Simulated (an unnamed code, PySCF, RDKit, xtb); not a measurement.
# CH5FSiTe: from the formula to a structure, part 2 of 2

Given the formula CH5FSiTe and nothing else, which arrangement of the atoms is the most stable in the gas at 298.15 K, and what are its properties?

xtb, the unnamed code and PySCF; isolated molecules.

## (11) c522a at CCSD(T)/def2-SVP

input.yaml

```yaml
crystal:
  periodic: [false, false, false]
  atoms:
    - symbol: C
      position_ang: [0.125501, -0.354935, 1.747322]
    - symbol: F
      position_ang: [2.198851, 0.922327, 0.256816]
    - symbol: Si
      position_ang: [0.726353, 0.240899, 0.091971]
    - symbol: Te
      position_ang: [1.092969, -1.643949, -1.527379]
    - symbol: H
      position_ang: [0.031557, 0.493856, 2.445329]
    - symbol: H
      position_ang: [0.821743, -1.090902, 2.177524]
    - symbol: H
      position_ang: [-0.864188, -0.830772, 1.654778]
    - symbol: H
      position_ang: [-0.176452, 1.285015, -0.468932]
    - symbol: H
      position_ang: [-0.443986, -2.208151, -1.207106]
basis:
  gaussian: {orbitals: def2-SVP}
correlation: {method: ccsd_t, frozen_orbitals: {C: 1, Te: 4, F: 1, H: 0, Si: 5}}
```

Run with:

```bash
$ dft run input.yaml --threads 2 --pin off --max-ram 4350MiB --events-out events.jsonl --progress --plain --runs-dir runs
```

The program printed, shortened:

```text
Warning: RAYON_NUM_THREADS=2 ignored (pool sized by the plan → 2); use --threads N
Functional definition: HF
  name "HF"
[...]
1032 factors; integrals over basis functions are off by at most 1.2e-3 eV
[...]
mean field -18939.87466421 eV, -696.0275560016 hartree, gradient 9.3e-7 eV, S^2 0.000000; 0 other end points of the search recorded, 0 dependent functions left out
11 core orbitals not correlated: weight in the atoms' cores, before any rotation towards them, 1.000 or more for the frozen orbitals, at most 0.000 for the correlated occupied ones
reference -18939.87466421 eV, -696.0275560016 hartree; 18, 18 occupied and 68, 68 virtual orbitals, 1032 factors
second order -14.91493930 eV of doubles, -0.00000000 eV of singles
cycle   1  -15.61631100 eV  change   -7.0e-1 eV  update   9.2e-2
[...]
cycle   8  -16.09373381 eV  change    2.4e-5 eV  update   4.3e-5
perturbative correction -0.38060770 eV, -0.0139870751 hartree
Total energy: -18956.34900573 eV, -696.6329768857 hartree
```

It took 14 s on 2 threads of Intel Xeon at 2.50GHz (Skylake/Cascade Lake), shared host.

## (12) Free energies and the winner

Energies in kcal/mol from c522a; G adds the thermal terms to the CCSD(T)/def2-SVP + MP2/def2-TZVPP - MP2/def2-SVP energy. The columns left of the relaxed level are at the tight-binding geometries.

| label | SMILES | spin | GFN2-xTB | HF/STO-3G | r2SCAN-D4/def2-SVP | r2SCAN-D4/def2-SVP, relaxed | HF/def2-SVP | MP2/def2-SVP | CCSD(T)/def2-SVP + MP2/def2-TZVPP - MP2/def2-SVP | G | share at equilibrium | T1 |
| --- | --- | --- | --- | --- | --- | --- | --- | --- | --- | --- | --- | --- |
| c522a | C[Si@H](F)[TeH] | singlet | 0.0 | 0.0 | 0.0 | 0.0 | 0.0 | 0.0 | 0.0 | 0.0 | 59.2 % | 0.010 |
| c870a | C[Si@H](F)[TeH] | singlet | 1.1 | -2.6 | -1.5 | -1.3 | -0.7 | -1.2 | -1.2 | 0.2 | 40.8 % | 0.010 |
| c782a | C[Te][SiH2]F | singlet | 2.0 | 6.8 | 12.5 | 12.1 | 12.4 | 11.4 | 9.8 | 11.5 | < 0.1 % | 0.010 |

Lowest found: c522a, `C[Si@H](F)[TeH]`, a singlet of point group C1. Bond lengths: C1–Si3 1.859 Å, F2–Si3 1.631 Å, Si3–Te4 2.512 Å, C1–H5 1.103 Å, C1–H6 1.101 Å, C1–H7 1.102 Å, Si3–H8 1.490 Å, Te4–H9 1.668 Å. Some angles: C1–Si3–F2 109.6°, C1–Si3–Te4 112.4°, F2–Si3–Te4 104.3°, C1–Si3–H8 111.3°, F2–Si3–H8 107.0°, Te4–Si3–H8 111.8°, Si3–C1–H5 110.1°, Si3–C1–H6 111.0°, Si3–C1–H7 110.7°, Si3–Te4–H9 89.7°.

```xyz
9

C     0.1255   -0.3549    1.7473
F     2.1989    0.9223    0.2568
Si    0.7264    0.2409    0.0920
Te    1.0930   -1.6439   -1.5274
H     0.0316    0.4939    2.4453
H     0.8217   -1.0909    2.1775
H    -0.8642   -0.8308    1.6548
H    -0.1765    1.2850   -0.4689
H    -0.4440   -2.2082   -1.2071
```

## (13) Density, orbitals and dipole (PBE0/def2-TZVPD)

input.yaml

```yaml
crystal:
  periodic: [false, false, false]
  atoms:
    - {symbol: C, position_ang: [0.125501, -0.354935, 1.747322]}
    - {symbol: F, position_ang: [2.198851, 0.922327, 0.256816]}
    - {symbol: Si, position_ang: [0.726353, 0.240899, 0.091971]}
    - {symbol: Te, position_ang: [1.092969, -1.643949, -1.527379]}
    - {symbol: H, position_ang: [0.031557, 0.493856, 2.445329]}
    - {symbol: H, position_ang: [0.821743, -1.090902, 2.177524]}
    - {symbol: H, position_ang: [-0.864188, -0.830772, 1.654778]}
    - {symbol: H, position_ang: [-0.176452, 1.285015, -0.468932]}
    - {symbol: H, position_ang: [-0.443986, -2.208151, -1.207106]}
basis:
  gaussian:
    orbitals: def2-TZVPD
total_charge: 0
hamiltonian:
  xc: {name: PBE0}
output: {forces: true, orbitals: {seedname: orbitals}}
```

Run with:

```bash
$ dft run input.yaml --threads 2 --pin off --max-ram 4350MiB --events-out events.jsonl --progress --plain --runs-dir runs
```

The program printed, shortened:

```text
Warning: RAYON_NUM_THREADS=2 ignored (pool sized by the plan → 2); use --threads N
Functional definition: PBE0
  name "PBE0"
[...]
1399 factors; their error is unknown
[...]
mean field -19003.92559818 eV, -698.3813844096 hartree, gradient 5.9e-5 eV, S^2 0.000000; 0 other end points of the search recorded, 0 dependent functions left out
[...]
reference -19003.92564101 eV, -698.3813859835 hartree; 29, 29 occupied and 195, 195 virtual orbitals, 1399 factors
Total energy: -19003.92564101 eV, -698.3813859835 hartree
Atom 0 at     0.125501    -0.354935     1.747322 Å, force    -0.037449    -0.032062     0.209518 eV/Å
Atom 1 at     2.198851     0.922327     0.256816 Å, force    -0.740521    -0.318307    -0.087347 eV/Å
Atom 2 at     0.726353     0.240899     0.091971 Å, force     0.572208     0.195203     0.105965 eV/Å
Atom 3 at     1.092969    -1.643949    -1.527379 Å, force    -0.151572     0.058266     0.091053 eV/Å
Atom 4 at     0.031557     0.493856     2.445329 Å, force     0.027721    -0.217760    -0.189690 eV/Å
Atom 5 at     0.821743    -1.090902     2.177524 Å, force    -0.183762     0.201622    -0.128600 eV/Å
Atom 6 at    -0.864188    -0.830772     1.654778 Å, force     0.265465     0.131091    -0.012748 eV/Å
Atom 7 at    -0.176452     1.285015    -0.468932 Å, force     0.106613    -0.071587     0.037689 eV/Å
Atom 8 at    -0.443986    -2.208151    -1.207106 Å, force     0.141296     0.053534    -0.025841 eV/Å
Dipole moment:    -0.345244    -0.091451     0.220207 e Å
```

Wall time 14 s (2 threads of Intel Xeon at 2.50GHz (Skylake/Cascade Lake), shared host); peak memory 0.64 GiB.

## (14) Frequencies after a tight-binding relaxation (GFN2-xTB)

start.xyz

```xyz
9
c522a
C      0.125501    -0.354935     1.747322
F      2.198851     0.922327     0.256816
Si     0.726353     0.240899     0.091971
Te     1.092969    -1.643949    -1.527379
H      0.031557     0.493856     2.445329
H      0.821743    -1.090902     2.177524
H     -0.864188    -0.830772     1.654778
H     -0.176452     1.285015    -0.468932
H     -0.443986    -2.208151    -1.207106
```

Run with:

```bash
$ xtb start.xyz --gfn 2 --ohess tight
```

The program printed, shortened:

```text
* xtb version 6.7.1
[...]
          :  # basis functions                  33          :
[...]
          :  # electrons                        26          :
[...]
          :  Hamiltonian                  GFN2-xTB          :
[...]
          :  net charge                          0          :
          :  unpaired electrons                  0          :
[...]
   *** convergence criteria satisfied after 14 iterations ***
[...]
   *** GEOMETRY OPTIMIZATION CONVERGED AFTER 9 ITERATIONS ***
[...]
   *** convergence criteria satisfied after 3 iterations ***
[...]
         ::                     SUMMARY                     ::
         :::::::::::::::::::::::::::::::::::::::::::::::::::::
         :: total energy             -14.308276618799 Eh    ::
         :: gradient norm              0.000145332806 Eh/a0 ::
         :: HOMO-LUMO gap              4.063948968142 eV    ::
         ::.................................................::
         :: SCC energy               -14.405126181012 Eh    ::
         :: -> isotropic ES            0.027263604124 Eh    ::
         :: -> anisotropic ES         -0.000198447564 Eh    ::
         :: -> anisotropic XC          0.000173469202 Eh    ::
         :: -> dispersion             -0.005721441797 Eh    ::
         :: repulsion energy           0.096849562213 Eh    ::
         :: add. restraining           0.000000000000 Eh    ::
         :: total charge              -0.000000000000 e     ::
         :::::::::::::::::::::::::::::::::::::::::::::::::::::
[...]
        13        2.0000           -0.3540790              -9.6350 (HOMO)
        14                         -0.2047318              -5.5710 (LUMO)
[...]
molecular dipole:
                 x           y           z       tot (Debye)
 q only:       -0.596      -0.320      -0.176
   full:       -0.601      -0.076       0.265       1.681
molecular quadrupole (traceless):
[...]
          | TOTAL ENERGY              -14.308276618798 Eh   |
          | TOTAL ENTHALPY            -14.245837604658 Eh   |
          | TOTAL FREE ENERGY         -14.287211241586 Eh   |
          | GRADIENT NORM               0.000145329886 Eh/α |
[...]
```

## (15) Electronic excitations (TD-PBE0/def2-SVPD)

An in-house driver calls PySCF's response routines at TD-PBE0/def2-SVPD; it has no typed input.

The program printed:

```text
coarse grid: 37280 points
cycle   1  E = -696.2095555404  dE = -2.621e+01  |g| = 2.846e+00  |ddm| = 1.092e+01
cycle   2  E = -692.4838388250  dE =  3.726e+00  |g| = 3.390e+00  |ddm| = 2.028e+01
cycle   3  E = -697.5581312667  dE = -5.074e+00  |g| = 1.098e+00  |ddm| = 1.816e+01
cycle   4  E = -698.0385215374  dE = -4.804e-01  |g| = 5.064e-01  |ddm| = 2.374e+00
cycle   5  E = -698.0992414165  dE = -6.072e-02  |g| = 1.697e-01  |ddm| = 7.229e-01
cycle   6  E = -698.1070705052  dE = -7.829e-03  |g| = 3.492e-02  |ddm| = 2.636e-01
cycle   7  E = -698.1073357109  dE = -2.652e-04  |g| = 1.807e-02  |ddm| = 6.960e-02
cycle   8  E = -698.1074020237  dE = -6.631e-05  |g| = 5.433e-03  |ddm| = 2.410e-02
cycle   9  E = -698.1074081660  dE = -6.142e-06  |g| = 1.133e-03  |ddm| = 6.777e-03
final grid: 75648 points
cycle  10  E = -698.1073752821  dE =  5.014e-08  |g| = 1.345e-03  |ddm| = 6.059e-03
cycle  11  E = -698.1073750086  dE =  2.735e-07  |g| = 1.707e-03  |ddm| = 4.900e-03
cycle  12  E = -698.1073758582  dE = -8.496e-07  |g| = 1.294e-04  |ddm| = 2.616e-03
cycle  13  E = -698.1073758623  dE = -4.062e-09  |g| = 1.798e-05  |ddm| = 1.728e-04
cycle  14  E = -698.1073758623  dE = -7.503e-11  |g| = 4.418e-06  |ddm| = 3.069e-05
converged SCF energy = -698.1073758623

Static polarisability (au): isotropic 82.491, principal 70.366 76.335 100.772

Singlet excitations
state   eV       nm        f      main configurations
  1   4.2071    294.7   0.00031   H->L 0.99
  2   5.1473    240.9   0.04110   H->L+1 0.99
  3   5.4450    227.7   0.00181   H->L+2 0.97
  4   6.1835    200.5   0.01491   H->L+3 0.55, H-1->L 0.38
  5   6.4386    192.6   0.04944   H-1->L 0.40, H->L+3 0.31, H->L+5 0.12
  6   6.5620    188.9   0.03636   H->L+4 0.81, H->L+5 0.15
  7   6.5965    188.0   0.03548   H->L+5 0.70, H->L+4 0.10
  8   6.9030    179.6   0.00282   H->L+6 0.74, H->L+7 0.14, H-1->L+1 0.09

Triplet excitations (Tamm-Dancoff, eV): 3.7832 4.6961 5.3044
```

The roots found:

| excited state | energy (eV) | strength |
| --- | --- | --- |
| 1 | 4.207 | 0.0003 |
| 2 | 5.147 | 0.0411 |
| 3 | 5.445 | 0.0018 |
| 4 | 6.184 | 0.0149 |
| 5 | 6.439 | 0.0494 |
| 6 | 6.562 | 0.0364 |
| 7 | 6.596 | 0.0355 |
| 8 | 6.903 | 0.0028 |

## (16) The cation at the same geometry (PBE0/def2-TZVPD)

Edit input.yaml of step 13 so:

```diff
@@ -13,7 +13,5 @@
 basis:
-  gaussian:
-    orbitals: def2-TZVPD
-total_charge: 0
-hamiltonian:
-  xc: {name: PBE0}
-output: {forces: true, orbitals: {seedname: orbitals}}
+  gaussian: {orbitals: def2-TZVPD}
+total_charge: 1
+magnetization: {spin_polarized: true, initial_magnetization: 1}
+hamiltonian: {xc: {name: PBE0}}
```

Run with:

```bash
$ dft run input.yaml --threads 2 --pin off --max-ram 4350MiB --events-out events.jsonl --progress --plain --runs-dir runs
```

The program printed:

```text
Warning: RAYON_NUM_THREADS=2 ignored (pool sized by the plan → 2); use --threads N
[... 2 set-up lines as earlier in the session ...]
  parameter a = 0.25
  parameter kappa = 0.804
  parameter beta = 0.06672455060314922
  exchange = (1 - a)*pbe_x(kappa = kappa, mu = beta*pi^2/3) + a*exact_x
  correlation = pbe_c(beta = beta)
1399 factors; their error is unknown
mean field evaluation 1: about -18980.3484 eV, gradient 6.1e1 eV
mean field evaluation 2: about -18881.1952 eV, gradient 1.5e2 eV
mean field evaluation 4: about -18994.5334 eV, gradient 1.2e1 eV
mean field evaluation 8: about -18995.1256 eV, gradient 2.2e-1 eV
mean field evaluation 16: about -18995.2847 eV, gradient 1.3e-3 eV
mean field -18995.28469429 eV, -698.0638370488 hartree, gradient 6.8e-5 eV, S^2 0.754711; 0 other end points of the search recorded, 0 dependent functions left out
reference -18995.28473290 eV, -698.0638384675 hartree; 29, 28 occupied and 195, 196 virtual orbitals, 1399 factors
Total energy: -18995.28473290 eV, -698.0638384675 hartree
```

Run time: 22 s. Hardware: 2 threads of Intel Xeon at 2.50GHz (Skylake/Cascade Lake), shared host; peak memory 0.8 GiB.

Difference from the parent: 8.64 eV.

## (17) The anion at the same geometry (PBE0/def2-TZVPD)

Edit input.yaml of step 16 so:

```diff
@@ -13,5 +13,11 @@
 basis:
-  gaussian: {orbitals: def2-TZVPD}
-total_charge: 1
-magnetization: {spin_polarized: true, initial_magnetization: 1}
-hamiltonian: {xc: {name: PBE0}}
+  gaussian:
+    orbitals: def2-TZVPD
+scf:
+  lower_state_search: off
+total_charge: -1
+hamiltonian:
+  xc: {name: PBE0}
+magnetization:
+  spin_polarized: true
+  initial_magnetization: 1
```

Run with:

```bash
$ dft run input.yaml --threads 2 --pin off --max-ram 4350MiB --events-out events.jsonl --progress --plain --runs-dir runs
```

The program printed, shortened:

```text
Warning: RAYON_NUM_THREADS=2 ignored (pool sized by the plan → 2); use --threads N
[... 2 set-up lines as earlier in the session ...]
[...]
1399 factors; their error is unknown
[...]
mean field -19003.39773702 eV, -698.3619858699 hartree, gradient 2.9e-6 eV, S^2 0.752332; 0 other end points of the search recorded, 0 dependent functions left out
reference -19003.39779113 eV, -698.3619878585 hartree; 30, 29 occupied and 194, 195 virtual orbitals, 1399 factors
Total energy: -19003.39779113 eV, -698.3619878585 hartree
Checks for a lower state left out: stability, starts, cluster_reference, orbital_swaps, neighbouring_geometries, increment
```

Run time: 29 s. Hardware: 2 threads of Intel Xeon at 2.50GHz (Skylake/Cascade Lake), shared host; peak memory 0.81 GiB.

Parent less the species with the added electron: -0.53 eV. The extra electron isn't bound at this geometry, so the number measures the basis, not the molecule.

## (18) The triplet at the same geometry (PBE0/def2-TZVPD)

Edit input.yaml of step 17 so:

```diff
@@ -13,11 +13,4 @@
 basis:
-  gaussian:
-    orbitals: def2-TZVPD
-scf:
-  lower_state_search: off
-total_charge: -1
-hamiltonian:
-  xc: {name: PBE0}
-magnetization:
-  spin_polarized: true
-  initial_magnetization: 1
+  gaussian: {orbitals: def2-TZVPD}
+magnetization: {spin_polarized: true, initial_magnetization: 2}
+hamiltonian: {xc: {name: PBE0}}
```

Run with:

```bash
$ dft run input.yaml --threads 2 --pin off --max-ram 4350MiB --events-out events.jsonl --progress --plain --runs-dir runs
```

The program printed, shortened:

```text
Warning: RAYON_NUM_THREADS=2 ignored (pool sized by the plan → 2); use --threads N
[... 7 set-up lines as earlier in the session ...]
1399 factors; their error is unknown
mean field evaluation 1: about -18991.9469 eV, gradient 4.2e1 eV
mean field evaluation 2: about -18969.8651 eV, gradient 6.9e1 eV
mean field evaluation 4: about -18999.7819 eV, gradient 5.3e0 eV
mean field evaluation 8: about -18999.9484 eV, gradient 2.5e-1 eV
mean field evaluation 16: about -19000.1094 eV, gradient 4.1e-3 eV
mean field -19000.10944828 eV, -698.2411434875 hartree, gradient 4.1e-5 eV, S^2 2.007389; 2 other end points of the search recorded, 0 dependent functions left out
reference -19000.10950632 eV, -698.2411456204 hartree; 30, 28 occupied and 194, 196 virtual orbitals, 1399 factors
Total energy: -19000.10950632 eV, -698.2411456204 hartree
```

Run time: 49 s. Hardware: 2 threads of Intel Xeon at 2.50GHz (Skylake/Cascade Lake), shared host; peak memory 0.81 GiB.

It lies 3.82 eV above the singlet.

## (19) Summary of results

The summary covers parts 1 to 2.

| quantity | value |
| --- | --- |
| lowest structure found | C[Si@H](F)[TeH], singlet, C1 |
| next finalist | C[Si@H](F)[TeH], singlet, 0.2 kcal/mol higher in G |
| share at equilibrium, among the finalists | 59.2 % |
| funnel | 33 starts, 28 minima at GFN2-xTB, 9 screening runs, 3 relaxed, 3 ranked |
| harmonic wavenumbers, lowest and highest (r2SCAN-D4/def2-SVP) | 16 and 3156 cm⁻¹ |
| rotational constants, same geometry | 0.1917, 0.04582, 0.03937 cm⁻¹ |
| dipole moment (PBE0/def2-TZVPD) | 2.02 D |
| HOMO energy (PBE0/def2-TZVPD) | -6.59 eV |
| LUMO energy (PBE0/def2-TZVPD) | -0.91 eV |
| HOMO–LUMO gap (PBE0/def2-TZVPD) | 5.68 eV |
| lowest excitation (TD-PBE0/def2-SVPD) | 4.21 eV (f = 0.000) |
| strongest of the states computed, same level | 6.44 eV (f = 0.049) |
| lowest triplet excitation, same level, Tamm-Dancoff | 3.78 eV |
| vertical ionisation energy | 8.64 eV |
| vertical electron affinity | -0.53 eV (unbound: the value depends on the basis) |
| vertical triplet less singlet | +3.82 eV |

In words: The search ends on `C[Si@H](F)[TeH]`. The next finalist is drawn with the same bonds. At 0.2 kcal/mol the two aren't resolved. With modes this soft, harmonic terms can't settle so small a difference. GFN2-xTB, HF/STO-3G, r2SCAN-D4/def2-SVP, r2SCAN-D4/def2-SVP, relaxed, HF/def2-SVP and MP2/def2-SVP already put its bonding pattern lowest among the structures in one piece. Spin-orbit coupling, which matters for elements this heavy, is left out. The search is not exhaustive (a finite list of starts, one conformer a finalist), so a lower isomer can't be ruled out. Patterns outside the rules of the enumeration were met only by chance.
